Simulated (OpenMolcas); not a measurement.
# C8H8O (SMILES C=COc1ccccc1): HF/ANO-XS-MB (DKH2)

What is the vertical singlet–triplet gap of C8H8O at HF/ANO-XS-MB (DKH2)? 

The calculation is run with OpenMolcas 26.06.

## 1. Starting point

C8H8O: 17 atoms, total charge 0, spin state singlet. As SMILES, `C=COc1ccccc1`. The coordinates come from a GFN2-xTB relaxation. This is one conformer, not always the lowest.

Some bond lengths: C1–C2 1.323 Å, C2–O3 1.359 Å, O3–C4 1.367 Å, C4–C5 1.394 Å, C5–C6 1.380 Å, C6–C7 1.386 Å, C7–C8 1.383 Å, C4–C9 1.390 Å, C8–C9 1.384 Å, C1–H10 1.074 Å, C1–H11 1.073 Å, C2–H12 1.084 Å, C5–H13 1.079 Å, C6–H14 1.080 Å, C7–H15 1.079 Å, C8–H16 1.080 Å. Some angles: C1–C2–O3 121.7°, C2–O3–C4 119.8°, O3–C4–C5 116.5°, O3–C4–C9 123.8°, C5–C4–C9 119.7°, C4–C5–C6 120.1°, C5–C6–C7 120.3°, C6–C7–C8 119.6°, C7–C8–C9 120.6°, C4–C9–C8 119.7°.

## 2. A single-point energy at HF/ANO-XS-MB (DKH2)

The input, job.inp:

```
* C8H8O Hartree-Fock

&GATEWAY
  COORD
  17
  bohr
  C      5.83774194    -3.20894393    -0.91211411
  C      3.85381297    -2.02576751     0.04202751
  O      2.49143382    -0.34523407    -1.34325512
  C      0.14866475     0.38522067    -0.53486808
  C     -0.69383184     2.74220048    -1.35345964
  C     -3.05759577     3.59851097    -0.65947662
  C     -4.60363740     2.12545056     0.85710418
  C     -3.77846959    -0.22555771     1.64606484
  C     -1.41718121    -1.11208493     0.95194954
  H      6.39190413    -2.94623421    -2.84672123
  H      6.95846292    -4.44616652     0.23780314
  H      3.27791894    -2.26396749     1.99419018
  H      0.53877982     3.86414977    -2.52722523
  H     -3.69471693     5.42935323    -1.29621984
  H     -6.44749987     2.80193472     1.40756250
  H     -4.98445501    -1.39771703     2.80278510
  H     -0.82131277    -2.97516591     1.53385290
  BASIS = ANO-XS-MB
  GROUP = NoSym

&SEWARD
  RELATIVISTIC = R02E00

&SCF
  PRORBITALS = 1 1
```

On the command line:

```bash
$ export MOLCAS_MEM=1860
$ pymolcas job.inp > job.log
```

Output:

```text
--- Start Module: gateway ---
[...]
--- Stop Module: gateway /rc=_RC_ALL_IS_WELL_ ---
--- Start Module: seward ---
[...]
      Basis functions           53
--- Stop Module: seward /rc=_RC_ALL_IS_WELL_ ---
[...]
--- Start Module: scf ---
[...]
       Convergence after  11 Iterations
[...]
::    Total SCF energy                               -381.6367959610
[...]
      Total spin, S                                     0.0000000000
[...]
      Total electronic charge=   64.000000
      Total            charge=   -0.000000
[...]
      Dipole Moment (debye):
      Origin of the operator (angstrom)=   -0.0152    0.0876   -0.0869
                   X= -6.9448E-01               Y= -3.9162E-01               Z=  1.3987E+00           Total=  1.6100E+00
      Quadrupole Moment (debye*angstrom):
[...]
--- Stop Module: scf /rc=_RC_ALL_IS_WELL_ ---
[...]
```

Wall time 3.3 s (1 thread of Arm Neoverse V1, shared host); peak memory 0.39 GiB.

## 3. The triplet

job.inp, as its differences from that of step 2:

```diff
@@ -1,5 +1,3 @@
-* C8H8O Hartree-Fock
-
-&GATEWAY
-  COORD
+&gateway
+  coord
   17
@@ -23,9 +21,11 @@
   H     -0.82131277    -2.97516591     1.53385290
-  BASIS = ANO-XS-MB
-  GROUP = NoSym
+  basis=ANO-XS-MB
+  group=NoSym
 
-&SEWARD
-  RELATIVISTIC = R02E00
+&seward
+  relativistic=R02E00
 
-&SCF
-  PRORBITALS = 1 1
+&scf
+  uhf
+  spin=3
+  prorbitals=1 1
```

On the command line:

```bash
$ export MOLCAS_MEM=1860
$ pymolcas job.inp > job.log
```

Output:

```text
--- Start Module: gateway ---
[...]
--- Stop Module: gateway /rc=_RC_ALL_IS_WELL_ ---
--- Start Module: seward ---
[...]
      Basis functions           53
--- Stop Module: seward /rc=_RC_ALL_IS_WELL_ ---
[...]
--- Start Module: scf ---
[...]
       Convergence after  28 Iterations
[...]
::    Total SCF energy                               -381.5126812508
[...]
      Total spin, S                                     1.1638201491
[...]
      Total electronic charge=   64.000000
      Total            charge=   -0.000000
[...]
      Dipole Moment (debye):
      Origin of the operator (angstrom)=   -0.0152    0.0876   -0.0869
                   X= -5.8425E-01               Y= -4.6020E-01               Z=  1.2264E+00           Total=  1.4343E+00
      Quadrupole Moment (debye*angstrom):
[...]
--- Stop Module: scf /rc=_RC_ALL_IS_WELL_ ---
[...]
```

Run time: 4.5 s. Hardware: 1 thread of Arm Neoverse V1, shared host; peak memory 0.39 GiB.

## 4. Summary of results

At HF/ANO-XS-MB (DKH2):

| quantity | value |
| --- | --- |
| singlet: total energy | -381.63680 Eh |
| singlet: dipole moment | 1.61 D |
| singlet: HOMO energy | -11.49 eV |
| singlet: LUMO energy | 1.21 eV |
| singlet: HOMO–LUMO gap | 12.69 eV |
| triplet: total energy | -381.51268 Eh |
| triplet: dipole moment | 1.43 D |
| triplet: HOMO energy (highest over α and β) | -9.13 eV |
| triplet: LUMO energy (lowest over α and β) | -1.07 eV |
| triplet: ⟨S²⟩ | 2.518 |
| vertical energy of the triplet above the singlet | 3.377 eV |

In words: At this shape the triplet lies 3.38 eV (78 kcal/mol) above the singlet. In a minimal basis such a difference can be off by several eV, whatever the method. Mulliken charges (singlet) run from -0.55 on O3 to +0.29 on H13; they depend strongly on the basis. ⟨S²⟩ (triplet) is 2.52 where a pure triplet has 2.00: the reference is spin-contaminated.
